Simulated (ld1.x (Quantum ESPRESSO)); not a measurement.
# A TM potential for barium, from input to tests

Do these settings give a usable potential? It is generated, then checked for transferability, scattering, ghosts and hardness.

Program: ld1.x (Quantum ESPRESSO) 7.5. Reference atom: LDA (PW92), scalar-relativistic, spherical and spin-unpolarised. All values are calculated.

## (1) The design

The settings as typed:

```
element                 : barium (Ba, Z = 56)
type                    : norm-conserving Troullier–Martins (Kleinman–Bylander form)
frozen core             : [Xe]
valence charge          : 2
reference configuration : 5d0 6s1 6p0 (charge +1)
partial waves           : 6s (bound): rc 3.65 bohr; 5d (bound, empty): rc 3.20 bohr; 6p (bound, empty): rc 3.70 bohr
local potential         : the p channel
core correction         : not asked for
```

The outer shells as boxes (Hund's rule for the drawing; the calculation is spin-unpolarised):

```
[Xe] core
5d [  ][  ][  ][  ][  ]
6s [↑ ]
6p [  ][  ][  ]
```

## (2) Generating the potential

The input, Ba.in:

```
 &input
   title='Ba', zed=56., rel=1, dft='PW', iswitch=3,
   config='[Xe] 5d0 6s1 6p0',
   nld=3, rlderiv=4.00, eminld=-3.0, emaxld=5.0, deld=0.02
 /
 &inputp
   pseudotype=2, tm=.true., lloc=1,
   nlcc=.false.,
   file_pseudopw='Ba.UPF', file_wfcaegen='ae.wfc', file_wfcncgen='nc.wfc', file_beta='beta', file_chi='chi'
 /
3
6S  1  0   1.00   0.00  3.65  3.65  0.0
5D  3  2   0.00   0.00  3.20  3.20  0.0
6P  2  1   0.00   0.00  3.70  3.70  0.0
 &test
   configts(1)='5d0 6s1 6p0'
 /
```

The run is started by

```sh
$ ld1.x < Ba.in > Ba.out
```

What the program wrote to Ba.out (without the banner and most projector matrices):

```text
     Program LD1 v.7.5
     --------------------------- All-electron run ----------------------------

     Ba
     scalar relativistic calculation

     atomic number is 56.00
     dft =PW   lsd =0 sic =0 latt =0  beta=0.20 tr2=1.0E-14
     Exchange-correlation= PW
                           (   1   4   0   0   0   0   0)
     mesh =1251 r(mesh) =  99.44933 a.u. xmin = -7.00 dx = 0.01250
     1 Ry =  13.60569312 eV, c = 137.03599908

     n l     nl                  e(Ry)          e(Ha)          e(eV)
     1 0     1S 1( 2.00)     -2736.1107     -1368.0553    -37226.6820
     2 0     2S 1( 2.00)      -432.9072      -216.4536     -5890.0020
     2 1     2P 1( 6.00)      -388.4389      -194.2194     -5284.9798
     3 0     3S 1( 2.00)       -91.6821       -45.8411     -1247.3985
     3 1     3P 1( 6.00)       -77.4247       -38.7124     -1053.4170
     4 0     4S 1( 2.00)       -18.3058        -9.1529      -249.0636
     4 1     4P 1( 6.00)       -13.7018        -6.8509      -186.4230
     3 2     3D 1(10.00)       -56.6609       -28.3305      -770.9112
     5 0     5S 1( 2.00)        -2.9065        -1.4532       -39.5447
     5 1     5P 1( 6.00)        -1.8003        -0.9001       -24.4937
     4 2     4D 1(10.00)        -7.0157        -3.5079       -95.4538
     5 2     5D 1( 0.00)        -0.5333        -0.2667        -7.2562
     6 0     6S 1( 1.00)        -0.5748        -0.2874        -7.8207
     6 1     6P 1( 0.00)        -0.3763        -0.1881        -5.1197

     final scf error:  4.9E-15 reached in  19 iterations

     Etot =  -16258.214314 Ry,   -8129.107157 Ha, -221204.274680 eV

     Ekin =   17159.613872 Ry,    8579.806936 Ha,  233468.440453 eV
     Encl =  -39329.388136 Ry,  -19664.694068 Ha, -535103.585687 eV
     Eh   =    6293.620733 Ry,    3146.810367 Ha,   85629.072331 eV
     Exc  =    -382.060784 Ry,    -191.030392 Ha,   -5198.201776 eV

     normalization and overlap integrals

     s(1S/1S) =  1.000000  <r> =   0.0256  <r2> =    0.0009  r(max) =   0.0164
     s(2S/2S) =  1.000000  <r> =   0.1098  <r2> =    0.0142  r(max) =   0.0930
     s(2P/2P) =  1.000000  <r> =   0.0962  <r2> =    0.0113  r(max) =   0.0742
     s(3S/3S) =  1.000000  <r> =   0.2924  <r2> =    0.0977  r(max) =   0.2657
     s(3P/3P) =  1.000000  <r> =   0.2903  <r2> =    0.0977  r(max) =   0.2624
     s(4S/4S) =  1.000000  <r> =   0.6742  <r2> =    0.5132  r(max) =   0.6217
     s(4P/4P) =  1.000000  <r> =   0.7160  <r2> =    0.5833  r(max) =   0.6535
     s(3D/3D) =  1.000000  <r> =   0.2667  <r2> =    0.0840  r(max) =   0.2148
     s(5S/5S) =  1.000000  <r> =   1.6329  <r2> =    2.9993  r(max) =   1.4728
     s(5P/5P) =  1.000000  <r> =   1.9113  <r2> =    4.1455  r(max) =   1.6689
     s(4D/4D) =  1.000000  <r> =   0.8009  <r2> =    0.7456  r(max) =   0.6957
     s(5D/5D) =  1.000000  <r> =   3.0988  <r2> =   11.2916  r(max) =   2.4282
     s(6S/6S) =  1.000000  <r> =   4.2717  <r2> =   20.4232  r(max) =   3.8082
     s(6P/6P) =  1.000000  <r> =   5.3036  <r2> =   31.4811  r(max) =   4.7691

     ------------------------ End of All-electron run ------------------------

     --------------------- Generating NC pseudopotential ---------------------

      Generating local pot.: lloc=1, matching radius rcloc =   3.7000

      Wfc   6S  rcut= 3.668  Using Troullier-Martins method

      Wfc   5D  rcut= 3.237  Using Troullier-Martins method

     ------------------- End of pseudopotential generation -------------------

     [... the all-electron block is printed once more ...]


     Computing logarithmic derivative in   3.97855
     Computing logarithmic derivative in   3.97855
     Computing the partial wave expansion
     R is outside the sphere for l=    0 j= 0.00
       no projector for channel:   1
     R is outside the sphere for l=    2 j= 0.00

     ---------------------- Testing the pseudopotential ----------------------

     Ba
     scalar relativistic calculation

     atomic number is 56.00   valence charge is  2.00
     dft =PW   lsd =0 sic =0 latt =0  beta=0.20 tr2=1.0E-14
     mesh =1251 r(mesh) =  99.44933 xmin = -7.00 dx = 0.01250

     n l     nl             e AE (Ry)        e PS (Ry)    De AE-PS (Ry)
     3 2     5D   1( 0.00)       -0.53332       -0.53332        0.00000
     1 0     6S   1( 1.00)       -0.57481       -0.57481        0.00000
     2 1     6P   1( 0.00)       -0.37629       -0.37629       -0.00000

     eps = 3.3E-15  iter =  3

     Etot =  -16258.214314 Ry,   -8129.107157 Ha, -221204.274680 eV
     Etotps =    -0.725415 Ry,      -0.362708 Ha,      -9.869774 eV

     Ekin =       0.162560 Ry,       0.081280 Ha,       2.211747 eV
     Encl =      -0.746927 Ry,      -0.373464 Ha,     -10.162462 eV
     Ehrt =       0.209588 Ry,       0.104794 Ha,       2.851586 eV
     Ecxc =      -0.197391 Ry,      -0.098695 Ha,      -2.685640 eV
     Epseu=      -0.153245 Ry,      -0.076623 Ha,      -2.085005 eV

     ---------------------- End of pseudopotential test ----------------------
```

Run time: 2.4 s. Hardware: 1 thread of Neoverse-V2, shared host. This counts the later configuration tests of the new file too.

Partial waves on a coarse radial grid (AE all-electron, PS pseudo):

```
r (bohr)    6p AE   6p PS    6s AE   6s PS
   0.185  -0.0908  0.0060  -0.1065  0.0108
   0.370   0.0424  0.0229   0.0611  0.0221
   0.555   0.1452  0.0478   0.1741  0.0343
   0.740   0.0703  0.0763   0.0378  0.0480
   0.925  -0.0618  0.1039  -0.1426  0.0638
   1.110  -0.1711  0.1268  -0.2567  0.0823
   1.295  -0.2322  0.1429  -0.2857  0.1042
   1.480  -0.2462  0.1523  -0.2466  0.1301
   1.665  -0.2231  0.1569  -0.1639  0.1606
   1.850  -0.1743  0.1593  -0.0590  0.1961
   2.035  -0.1098  0.1625   0.0524  0.2367
   2.220  -0.0372  0.1689   0.1599  0.2818
   2.405   0.0376  0.1808   0.2573  0.3302
   2.590   0.1107  0.1998   0.3415  0.3799
   2.775   0.1796  0.2273   0.4110  0.4283
   2.960   0.2425  0.2629   0.4663  0.4724
   3.145   0.2987  0.3048   0.5078  0.5094
   3.330   0.3477  0.3486   0.5371  0.5373
   3.515   0.3894  0.3894   0.5555  0.5555
   3.700   0.4241  0.4241   0.5645  0.5645
   3.885   0.4520  0.4520   0.5655  0.5655
   4.070   0.4735  0.4735   0.5597  0.5597
   4.255   0.4891  0.4891   0.5485  0.5485
   4.440   0.4993  0.4993   0.5327  0.5327
   4.625   0.5045  0.5045   0.5135  0.5135
   4.810   0.5054  0.5054   0.4917  0.4917
```

(Continued in part 2 of 2.)
